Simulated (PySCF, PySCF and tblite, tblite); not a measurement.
# C5H7F3OS: conformers and averaged spectra, part 2 of 4

PySCF and tblite. Atoms count from 0.

## Step 4: Shieldings, conformer 1: WP04/pcSseg-1 in acetone

Job settings and geometry (Å):

```
{"job": {"xc": "WP04", "basis": "pcSseg-1", "solvent": "acetone", "kind": "nmr", "pop": true}, "charge": 0, "multiplicity": 1}
C     -2.676219     0.036128     0.885909
C     -1.544304     0.370438    -0.038596
O     -1.228166     1.496425    -0.337647
C     -0.745991    -0.817855    -0.521112
S      0.595454    -1.035370     0.712751
C      1.575845     0.463029     0.397710
C      2.608934     0.252064    -0.691944
F      2.066523    -0.085102    -1.870232
F      3.495013    -0.704089    -0.390633
F      3.315239     1.374569    -0.906005
H     -3.094758     0.942236     1.315149
H     -3.449436    -0.487600     0.326213
H     -2.324229    -0.624716     1.675034
H     -1.310160    -1.746419    -0.500349
H     -0.296597    -0.654314    -1.498744
H      2.097665     0.710657     1.321567
H      0.908189     1.279259     0.111021
```

Log:

```text
coarse grid: 15744 points
cycle   1  E = -982.2418040828  dE =  1.447e+00  |g| = 1.640e+00  |ddm| = 3.770e+00
cycle   2  E = -981.2200369529  dE =  1.022e+00  |g| = 2.880e+00  |ddm| = 3.036e+00
cycle   3  E = -982.6245923632  dE = -1.405e+00  |g| = 4.581e-01  |ddm| = 2.487e+00
cycle   4  E = -982.6628997066  dE = -3.831e-02  |g| = 1.697e-01  |ddm| = 3.825e-01
cycle   5  E = -982.6673091392  dE = -4.409e-03  |g| = 5.072e-02  |ddm| = 1.163e-01
cycle   6  E = -982.6677885190  dE = -4.794e-04  |g| = 1.100e-02  |ddm| = 4.059e-02
cycle   7  E = -982.6678132873  dE = -2.477e-05  |g| = 3.173e-03  |ddm| = 1.055e-02
cycle   8  E = -982.6678152543  dE = -1.967e-06  |g| = 8.273e-04  |ddm| = 3.039e-03
final grid: 151416 points
cycle   9  E = -982.7928244080  dE = -8.098e-05  |g| = 1.118e-02  |ddm| = 3.369e-02
cycle  10  E = -982.7927715841  dE =  5.282e-05  |g| = 2.017e-02  |ddm| = 1.874e-02
cycle  11  E = -982.7928478769  dE = -7.629e-05  |g| = 3.276e-03  |ddm| = 1.311e-02
cycle  12  E = -982.7928498015  dE = -1.925e-06  |g| = 4.324e-04  |ddm| = 2.193e-03
cycle  13  E = -982.7928498262  dE = -2.475e-08  |g| = 2.139e-04  |ddm| = 4.522e-04
cycle  14  E = -982.7928498350  dE = -8.799e-09  |g| = 3.763e-05  |ddm| = 1.559e-04
cycle  15  E = -982.7928498353  dE = -3.154e-10  |g| = 1.018e-05  |ddm| = 4.422e-05
converged SCF energy = -982.7928498353

GIAO shielding tensors (ppm)
atom      isotropic    diamagn.    paramagn.     s11        s22        s33       span
  0 C      143.954     252.059    -108.105    121.821    131.748    178.292     56.471
  1 C      -38.815     253.491    -292.306   -117.831    -86.789     88.175    206.006
  2 O     -261.784     407.635    -669.419   -763.980   -339.944    318.571   1082.552
  3 C      131.036     257.802    -126.766    123.781    129.530    139.798     16.017
  4 S      440.157    1063.050    -622.894    326.376    368.739    625.355    298.979
  5 C      132.946     256.104    -123.157    116.325    128.362    154.152     37.827
  6 C       33.139     247.395    -214.256     26.525     29.761     43.131     16.606
  7 F      260.935     480.401    -219.466    173.687    256.176    352.942    179.255
  8 F      256.965     473.957    -216.992    167.167    250.956    352.772    185.606
  9 F      249.675     472.721    -223.046    156.867    242.787    349.371    192.504
 10 H       30.056      28.273       1.783     26.671     28.295     35.203      8.532
 11 H       29.484      27.237       2.248     26.090     28.437     33.926      7.836
 12 H       28.897      30.868      -1.970     24.993     30.246     31.453      6.460
 13 H       28.746      32.675      -3.929     24.641     27.031     34.565      9.925
 14 H       28.703      33.902      -5.199     23.752     29.172     33.186      9.434
 15 H       28.780      29.817      -1.037     23.337     28.280     34.723     11.386
 16 H       28.113      34.393      -6.281     22.295     29.294     32.749     10.453
```

It took 64 s on 1 thread of Arm Neoverse N1, shared host; peak memory 1.1 GiB.

This run: HOMO -8.15 eV, LUMO -3.18 eV; dipole 4.33 D.

## Step 5: Single-point energy, conformer 1: PBE0/def2-SVP in acetone

The job, as its differences from that of step 4:

```diff
@@ -1,2 +1,2 @@
-{"job": {"xc": "WP04", "basis": "pcSseg-1", "solvent": "acetone", "kind": "nmr", "pop": true}, "charge": 0, "multiplicity": 1}
+{"job": {"xc": "PBE0", "basis": "def2-SVP", "solvent": "acetone", "kind": "sp"}, "charge": 0, "multiplicity": 1}
 C     -2.676219     0.036128     0.885909
```

Log:

```text
coarse grid: 15744 points
cycle   1  E = -966.0805225727  dE =  1.441e+00  |g| = 1.120e+00  |ddm| = 4.334e+00
cycle   2  E = -965.6959164438  dE =  3.846e-01  |g| = 1.843e+00  |ddm| = 2.680e+00
cycle   3  E = -966.3031652874  dE = -6.072e-01  |g| = 2.212e-01  |ddm| = 1.935e+00
cycle   4  E = -966.3123407662  dE = -9.175e-03  |g| = 7.511e-02  |ddm| = 2.314e-01
cycle   5  E = -966.3133051281  dE = -9.644e-04  |g| = 1.690e-02  |ddm| = 6.994e-02
cycle   6  E = -966.3133646753  dE = -5.955e-05  |g| = 3.928e-03  |ddm| = 1.750e-02
cycle   7  E = -966.3133679982  dE = -3.323e-06  |g| = 9.458e-04  |ddm| = 4.989e-03
final grid: 151416 points
cycle   8  E = -966.4320426866  dE = -2.987e-05  |g| = 1.248e-02  |ddm| = 3.226e-02
cycle   9  E = -966.4319905530  dE =  5.213e-05  |g| = 2.051e-02  |ddm| = 2.779e-02
cycle  10  E = -966.4320756467  dE = -8.509e-05  |g| = 2.405e-03  |ddm| = 1.783e-02
cycle  11  E = -966.4320768482  dE = -1.201e-06  |g| = 2.493e-04  |ddm| = 2.489e-03
cycle  12  E = -966.4320768573  dE = -9.088e-09  |g| = 1.291e-04  |ddm| = 3.091e-04
cycle  13  E = -966.4320768604  dE = -3.153e-09  |g| = 1.805e-05  |ddm| = 1.159e-04
cycle  14  E = -966.4320768605  dE = -7.344e-11  |g| = 6.190e-06  |ddm| = 2.754e-05
converged SCF energy = -966.4320768605
```

Run time: 22 s. Hardware: 1 thread of Arm Neoverse N1, shared host; peak memory 0.8 GiB.

This run: HOMO -6.84 eV, LUMO -0.71 eV; dipole 3.82 D.

## Step 6: Shieldings, conformer 2: WP04/pcSseg-1 in acetone

Job settings and geometry (Å):

```
{"job": {"xc": "WP04", "basis": "pcSseg-1", "solvent": "acetone", "kind": "nmr", "pop": false}, "charge": 0, "multiplicity": 1}
C     -2.177802    -0.526722    -0.103125
C     -1.038325     0.205711    -0.738437
O     -0.378650    -0.218950    -1.653826
C     -0.707253     1.544505    -0.111991
S      0.349233     1.258925     1.356419
C      1.722361     0.321938     0.602707
C      1.759512    -1.097218     1.135193
F      2.698419    -1.824308     0.508733
F      0.600417    -1.746335     0.977732
F      2.051609    -1.147502     2.441683
H     -2.221342    -1.546535    -0.474143
H     -2.059060    -0.530119     0.977926
H     -3.108797    -0.014524    -0.341154
H     -0.161119     2.185470    -0.804302
H     -1.586871     2.053594     0.274695
H      2.663951     0.808997     0.856356
H      1.586721     0.285103    -0.478350
```

Log:

```text
coarse grid: 15744 points
cycle   1  E = -982.2386135802  dE =  1.448e+00  |g| = 1.640e+00  |ddm| = 3.774e+00
cycle   2  E = -981.2072081598  dE =  1.031e+00  |g| = 2.888e+00  |ddm| = 3.030e+00
cycle   3  E = -982.6204039497  dE = -1.413e+00  |g| = 4.641e-01  |ddm| = 2.483e+00
cycle   4  E = -982.6597267970  dE = -3.932e-02  |g| = 1.709e-01  |ddm| = 3.868e-01
cycle   5  E = -982.6642047919  dE = -4.478e-03  |g| = 5.109e-02  |ddm| = 1.167e-01
cycle   6  E = -982.6646906464  dE = -4.859e-04  |g| = 1.126e-02  |ddm| = 4.191e-02
cycle   7  E = -982.6647166178  dE = -2.597e-05  |g| = 3.258e-03  |ddm| = 1.104e-02
cycle   8  E = -982.6647186740  dE = -2.056e-06  |g| = 8.952e-04  |ddm| = 3.074e-03
final grid: 151416 points
cycle   9  E = -982.7902995783  dE = -9.186e-05  |g| = 1.228e-02  |ddm| = 3.695e-02
cycle  10  E = -982.7902384762  dE =  6.110e-05  |g| = 2.193e-02  |ddm| = 2.018e-02
cycle  11  E = -982.7903270009  dE = -8.852e-05  |g| = 3.609e-03  |ddm| = 1.406e-02
cycle  12  E = -982.7903292960  dE = -2.295e-06  |g| = 4.425e-04  |ddm| = 2.365e-03
cycle  13  E = -982.7903293213  dE = -2.523e-08  |g| = 2.315e-04  |ddm| = 4.609e-04
cycle  14  E = -982.7903293320  dE = -1.068e-08  |g| = 4.072e-05  |ddm| = 1.720e-04
cycle  15  E = -982.7903293323  dE = -3.608e-10  |g| = 1.129e-05  |ddm| = 4.652e-05
converged SCF energy = -982.7903293323

GIAO shielding tensors (ppm)
atom      isotropic    diamagn.    paramagn.     s11        s22        s33       span
  0 C      144.453     253.393    -108.940    121.798    134.675    176.886     55.088
  1 C      -41.934     252.706    -294.640   -122.616    -93.070     89.882    212.498
  2 O     -281.328     408.090    -689.418   -795.761   -365.082    316.858   1112.619
  3 C      128.425     256.429    -128.004    121.129    125.246    138.899     17.770
  4 S      440.225    1061.556    -621.331    334.605    358.006    628.064    293.459
  5 C      132.831     256.528    -123.698    111.275    133.935    153.281     42.006
  6 C       33.946     244.966    -211.021     28.025     30.757     43.055     15.031
  7 F      252.527     474.115    -221.588    158.408    248.676    350.497    192.089
  8 F      260.150     483.063    -222.914    175.404    257.122    347.923    172.520
  9 F      254.745     473.800    -219.056    166.569    245.654    352.011    185.441
 10 H       30.062      30.626      -0.564     27.000     28.568     34.618      7.618
 11 H       28.745      32.114      -3.369     25.654     29.827     30.754      5.100
 12 H       29.515      27.629       1.886     25.976     28.080     34.490      8.514
 13 H       28.822      31.522      -2.700     24.506     26.927     35.034     10.528
 14 H       28.645      30.870      -2.225     24.812     26.734     34.389      9.577
 15 H       28.268      28.009       0.259     22.727     27.740     34.337     11.611
 16 H       28.605      34.456      -5.851     24.324     28.598     32.891      8.567
```

Run time: 58 s. Hardware: 1 thread of Arm Neoverse N1, shared host; peak memory 1.3 GiB.

In short: HOMO -8.16 eV, LUMO -3.22 eV; dipole 4.11 D.

## Step 7: Single-point energy, conformer 2: PBE0/def2-SVP in acetone

The job, as its differences from that of step 6:

```diff
@@ -1,2 +1,2 @@
-{"job": {"xc": "WP04", "basis": "pcSseg-1", "solvent": "acetone", "kind": "nmr", "pop": false}, "charge": 0, "multiplicity": 1}
+{"job": {"xc": "PBE0", "basis": "def2-SVP", "solvent": "acetone", "kind": "sp"}, "charge": 0, "multiplicity": 1}
 C     -2.177802    -0.526722    -0.103125
```

Log:

```text
coarse grid: 15744 points
cycle   1  E = -966.0775231051  dE =  1.442e+00  |g| = 1.121e+00  |ddm| = 4.354e+00
cycle   2  E = -965.6878998281  dE =  3.896e-01  |g| = 1.851e+00  |ddm| = 2.725e+00
cycle   3  E = -966.3003437094  dE = -6.124e-01  |g| = 2.238e-01  |ddm| = 1.977e+00
cycle   4  E = -966.3097578373  dE = -9.414e-03  |g| = 7.556e-02  |ddm| = 2.340e-01
cycle   5  E = -966.3107317721  dE = -9.739e-04  |g| = 1.715e-02  |ddm| = 7.158e-02
cycle   6  E = -966.3107932298  dE = -6.146e-05  |g| = 4.040e-03  |ddm| = 1.829e-02
cycle   7  E = -966.3107967278  dE = -3.498e-06  |g| = 9.994e-04  |ddm| = 5.159e-03
final grid: 151416 points
cycle   8  E = -966.4301478270  dE = -3.446e-05  |g| = 1.314e-02  |ddm| = 3.755e-02
cycle   9  E = -966.4300892108  dE =  5.862e-05  |g| = 2.171e-02  |ddm| = 2.924e-02
cycle  10  E = -966.4301841359  dE = -9.493e-05  |g| = 2.549e-03  |ddm| = 1.888e-02
cycle  11  E = -966.4301854717  dE = -1.336e-06  |g| = 2.645e-04  |ddm| = 2.637e-03
cycle  12  E = -966.4301854822  dE = -1.053e-08  |g| = 1.351e-04  |ddm| = 3.509e-04
cycle  13  E = -966.4301854858  dE = -3.603e-09  |g| = 2.063e-05  |ddm| = 1.329e-04
cycle  14  E = -966.4301854859  dE = -1.019e-10  |g| = 6.801e-06  |ddm| = 3.319e-05
converged SCF energy = -966.4301854859
```

Wall time 23 s (1 thread of Arm Neoverse N1, shared host); peak memory 0.81 GiB.

Key values: HOMO -6.86 eV, LUMO -0.75 eV; dipole 3.66 D.

## Step 8: Shieldings, conformer 3: WP04/pcSseg-1 in acetone

Job settings and geometry (Å):

```
{"job": {"xc": "WP04", "basis": "pcSseg-1", "solvent": "acetone", "kind": "nmr", "pop": false}, "charge": 0, "multiplicity": 1}
C      2.387799     0.704004    -0.329497
C      1.390206    -0.419745    -0.304610
O      1.216730    -1.177776    -1.221486
C      0.596690    -0.482545     0.984434
S     -0.917255    -1.497003     0.895988
C     -1.704393    -0.888535    -0.628452
C     -2.084690     0.574689    -0.569719
F     -2.862424     0.912195    -1.611358
F     -1.018612     1.395330    -0.623537
F     -2.758344     0.909498     0.535490
H      2.896437     0.800607     0.625587
H      3.106968     0.544611    -1.128185
H      1.847765     1.629768    -0.525300
H      1.203065    -0.977495     1.745100
H      0.347492     0.517831     1.339069
H     -2.614456    -1.476875    -0.742660
H     -1.039975    -1.056527    -1.477179
```

Log:

```text
coarse grid: 15744 points
cycle   1  E = -982.2366992240  dE =  1.450e+00  |g| = 1.641e+00  |ddm| = 3.784e+00
cycle   2  E = -981.2084337838  dE =  1.028e+00  |g| = 2.895e+00  |ddm| = 3.177e+00
cycle   3  E = -982.6203665451  dE = -1.412e+00  |g| = 4.600e-01  |ddm| = 2.615e+00
cycle   4  E = -982.6593016572  dE = -3.894e-02  |g| = 1.704e-01  |ddm| = 3.910e-01
cycle   5  E = -982.6638107950  dE = -4.509e-03  |g| = 5.022e-02  |ddm| = 1.216e-01
cycle   6  E = -982.6642777896  dE = -4.670e-04  |g| = 1.141e-02  |ddm| = 4.123e-02
cycle   7  E = -982.6643041964  dE = -2.641e-05  |g| = 3.211e-03  |ddm| = 1.155e-02
cycle   8  E = -982.6643062147  dE = -2.018e-06  |g| = 8.422e-04  |ddm| = 3.133e-03
final grid: 151416 points
cycle   9  E = -982.7905203888  dE = -8.860e-05  |g| = 1.237e-02  |ddm| = 3.707e-02
cycle  10  E = -982.7904549112  dE =  6.548e-05  |g| = 2.250e-02  |ddm| = 2.079e-02
cycle  11  E = -982.7905477075  dE = -9.280e-05  |g| = 3.610e-03  |ddm| = 1.487e-02
cycle  12  E = -982.7905499918  dE = -2.284e-06  |g| = 4.543e-04  |ddm| = 2.455e-03
cycle  13  E = -982.7905500198  dE = -2.802e-08  |g| = 2.234e-04  |ddm| = 4.726e-04
cycle  14  E = -982.7905500299  dE = -1.004e-08  |g| = 3.856e-05  |ddm| = 1.699e-04
cycle  15  E = -982.7905500302  dE = -3.249e-10  |g| = 1.144e-05  |ddm| = 4.410e-05
converged SCF energy = -982.7905500302

GIAO shielding tensors (ppm)
atom      isotropic    diamagn.    paramagn.     s11        s22        s33       span
  0 C      142.037     252.237    -110.200    119.159    128.040    178.912     59.752
  1 C      -40.096     253.035    -293.131   -123.757    -82.548     86.018    209.775
  2 O     -274.288     406.866    -681.154   -785.203   -378.639    340.976   1126.180
  3 C      126.857     258.743    -131.886    105.468    116.408    158.695     53.227
  4 S      468.660    1061.096    -592.436    359.168    388.203    658.610    299.442
  5 C      135.086     255.386    -120.300    113.785    132.938    158.534     44.749
  6 C       33.638     243.290    -209.651     26.991     29.925     43.999     17.008
  7 F      247.212     472.543    -225.331    152.741    238.216    350.680    197.939
  8 F      251.148     484.023    -232.875    162.862    248.496    342.086    179.224
  9 F      256.334     476.276    -219.942    163.492    256.714    348.796    185.304
 10 H       29.373      28.913       0.461     25.931     29.407     32.781      6.850
 11 H       29.877      27.969       1.908     26.339     28.057     35.235      8.896
 12 H       29.616      31.733      -2.116     26.425     29.921     32.502      6.077
 13 H       28.516      30.526      -2.009     23.811     27.332     34.406     10.595
 14 H       27.733      35.108      -7.374     23.751     26.891     32.558      8.807
 15 H       28.878      27.392       1.486     23.576     27.817     35.242     11.666
 16 H       27.812      32.884      -5.072     22.918     28.345     32.174      9.256
```

Run time: 58 s. Hardware: 1 thread of Arm Neoverse N1, shared host; peak memory 1.1 GiB.

Key values: HOMO -8.12 eV, LUMO -3.00 eV; dipole 3.06 D.

## Step 9: Single-point energy, conformer 3: PBE0/def2-SVP in acetone

The job, as its differences from that of step 8:

```diff
@@ -1,2 +1,2 @@
-{"job": {"xc": "WP04", "basis": "pcSseg-1", "solvent": "acetone", "kind": "nmr", "pop": false}, "charge": 0, "multiplicity": 1}
+{"job": {"xc": "PBE0", "basis": "def2-SVP", "solvent": "acetone", "kind": "sp"}, "charge": 0, "multiplicity": 1}
 C      2.387799     0.704004    -0.329497
```

Log:

```text
coarse grid: 15744 points
cycle   1  E = -966.0773191328  dE =  1.442e+00  |g| = 1.120e+00  |ddm| = 4.387e+00
cycle   2  E = -965.6852514147  dE =  3.921e-01  |g| = 1.856e+00  |ddm| = 2.917e+00
cycle   3  E = -966.3005466013  dE = -6.153e-01  |g| = 2.226e-01  |ddm| = 2.143e+00
cycle   4  E = -966.3098901186  dE = -9.344e-03  |g| = 7.572e-02  |ddm| = 2.414e-01
cycle   5  E = -966.3108719860  dE = -9.819e-04  |g| = 1.740e-02  |ddm| = 7.728e-02
cycle   6  E = -966.3109352971  dE = -6.331e-05  |g| = 3.858e-03  |ddm| = 1.829e-02
cycle   7  E = -966.3109384539  dE = -3.157e-06  |g| = 9.663e-04  |ddm| = 5.331e-03
final grid: 151416 points
cycle   8  E = -966.4307031844  dE = -3.069e-05  |g| = 1.332e-02  |ddm| = 3.763e-02
cycle   9  E = -966.4306382324  dE =  6.495e-05  |g| = 2.248e-02  |ddm| = 3.174e-02
cycle  10  E = -966.4307401606  dE = -1.019e-04  |g| = 2.445e-03  |ddm| = 2.095e-02
cycle  11  E = -966.4307413713  dE = -1.211e-06  |g| = 2.607e-04  |ddm| = 2.608e-03
cycle  12  E = -966.4307413816  dE = -1.030e-08  |g| = 1.276e-04  |ddm| = 3.273e-04
cycle  13  E = -966.4307413848  dE = -3.239e-09  |g| = 2.003e-05  |ddm| = 1.263e-04
cycle  14  E = -966.4307413849  dE = -9.209e-11  |g| = 5.631e-06  |ddm| = 2.978e-05
converged SCF energy = -966.4307413849
```

It took 24 s on 1 thread of Arm Neoverse N1, shared host; peak memory 0.81 GiB.

In short: HOMO -6.83 eV, LUMO -0.52 eV; dipole 2.85 D.

## Step 10: Shieldings, conformer 4: WP04/pcSseg-1 in acetone

Job settings and geometry (Å):

```
{"job": {"xc": "WP04", "basis": "pcSseg-1", "solvent": "acetone", "kind": "nmr", "pop": false}, "charge": 0, "multiplicity": 1}
C     -2.817640     0.329093    -0.448267
C     -1.956685    -0.894278    -0.544047
O     -2.378104    -2.011275    -0.676337
C     -0.461811    -0.624034    -0.471726
S     -0.058457     0.271408     1.076722
C      1.715829    -0.098772     1.221039
C      2.571870     0.729631     0.281249
F      2.419949     2.043866     0.459857
F      2.316304     0.482677    -1.012337
F      3.876041     0.461022     0.464341
H     -2.638843     0.816478     0.509386
H     -2.552098     1.033246    -1.233619
H     -3.866369     0.058930    -0.532887
H      0.082030    -1.568415    -0.475520
H     -0.154415    -0.007879    -1.317559
H      1.895075    -1.157060     1.028227
H      2.000328     0.147393     2.244199
```

Log:

```text
coarse grid: 15744 points
cycle   1  E = -982.2364332809  dE =  1.443e+00  |g| = 1.639e+00  |ddm| = 3.774e+00
cycle   2  E = -981.2169963820  dE =  1.019e+00  |g| = 2.883e+00  |ddm| = 3.296e+00
cycle   3  E = -982.6198277914  dE = -1.403e+00  |g| = 4.555e-01  |ddm| = 2.737e+00
cycle   4  E = -982.6578839158  dE = -3.806e-02  |g| = 1.714e-01  |ddm| = 3.941e-01
cycle   5  E = -982.6623913541  dE = -4.507e-03  |g| = 5.246e-02  |ddm| = 1.228e-01
cycle   6  E = -982.6629156071  dE = -5.243e-04  |g| = 1.068e-02  |ddm| = 4.173e-02
cycle   7  E = -982.6629379147  dE = -2.231e-05  |g| = 3.339e-03  |ddm| = 9.823e-03
cycle   8  E = -982.6629400917  dE = -2.177e-06  |g| = 8.260e-04  |ddm| = 3.253e-03
final grid: 151416 points
cycle   9  E = -982.7902808982  dE = -8.762e-05  |g| = 1.244e-02  |ddm| = 3.568e-02
cycle  10  E = -982.7902132827  dE =  6.762e-05  |g| = 2.284e-02  |ddm| = 2.096e-02
cycle  11  E = -982.7903089318  dE = -9.565e-05  |g| = 3.465e-03  |ddm| = 1.509e-02
cycle  12  E = -982.7903110664  dE = -2.135e-06  |g| = 4.447e-04  |ddm| = 2.373e-03
cycle  13  E = -982.7903110921  dE = -2.567e-08  |g| = 2.253e-04  |ddm| = 4.713e-04
cycle  14  E = -982.7903111026  dE = -1.055e-08  |g| = 3.540e-05  |ddm| = 1.731e-04
cycle  15  E = -982.7903111029  dE = -2.665e-10  |g| = 1.205e-05  |ddm| = 4.302e-05
converged SCF energy = -982.7903111029

GIAO shielding tensors (ppm)
atom      isotropic    diamagn.    paramagn.     s11        s22        s33       span
  0 C      143.448     252.924    -109.477    122.161    130.765    177.418     55.257
  1 C      -39.770     252.038    -291.808   -123.374    -83.257     87.321    210.695
  2 O     -283.624     400.401    -684.025   -785.209   -375.445    309.782   1094.992
  3 C      121.480     258.961    -137.481     91.631    119.480    153.328     61.697
  4 S      463.425    1064.373    -600.948    311.003    386.775    692.497    381.494
  5 C      128.222     255.500    -127.278    111.366    127.230    146.070     34.704
  6 C       33.534     244.951    -211.417     26.924     31.219     42.459     15.535
  7 F      259.357     476.979    -217.623    170.314    256.541    351.214    180.900
  8 F      254.974     481.932    -226.959    169.114    248.263    347.544    178.431
  9 F      249.456     470.302    -220.846    156.864    241.516    349.987    193.123
 10 H       29.493      31.505      -2.013     24.980     30.835     32.664      7.684
 11 H       29.482      30.374      -0.892     25.790     29.712     32.943      7.153
 12 H       30.053      26.006       4.047     26.629     28.027     35.503      8.874
 13 H       29.034      35.213      -6.178     24.681     28.839     33.582      8.901
 14 H       27.716      34.933      -7.217     24.119     27.797     31.232      7.113
 15 H       28.503      31.616      -3.113     23.381     28.466     33.661     10.280
 16 H       28.517      28.490       0.027     23.226     27.749     34.577     11.352
```

Run time: 57 s. Hardware: 1 thread of Arm Neoverse N1, shared host; peak memory 1.1 GiB.

Key values: HOMO -8.19 eV, LUMO -3.12 eV; dipole 1.49 D.

(Part 2 of 4 ends here.)
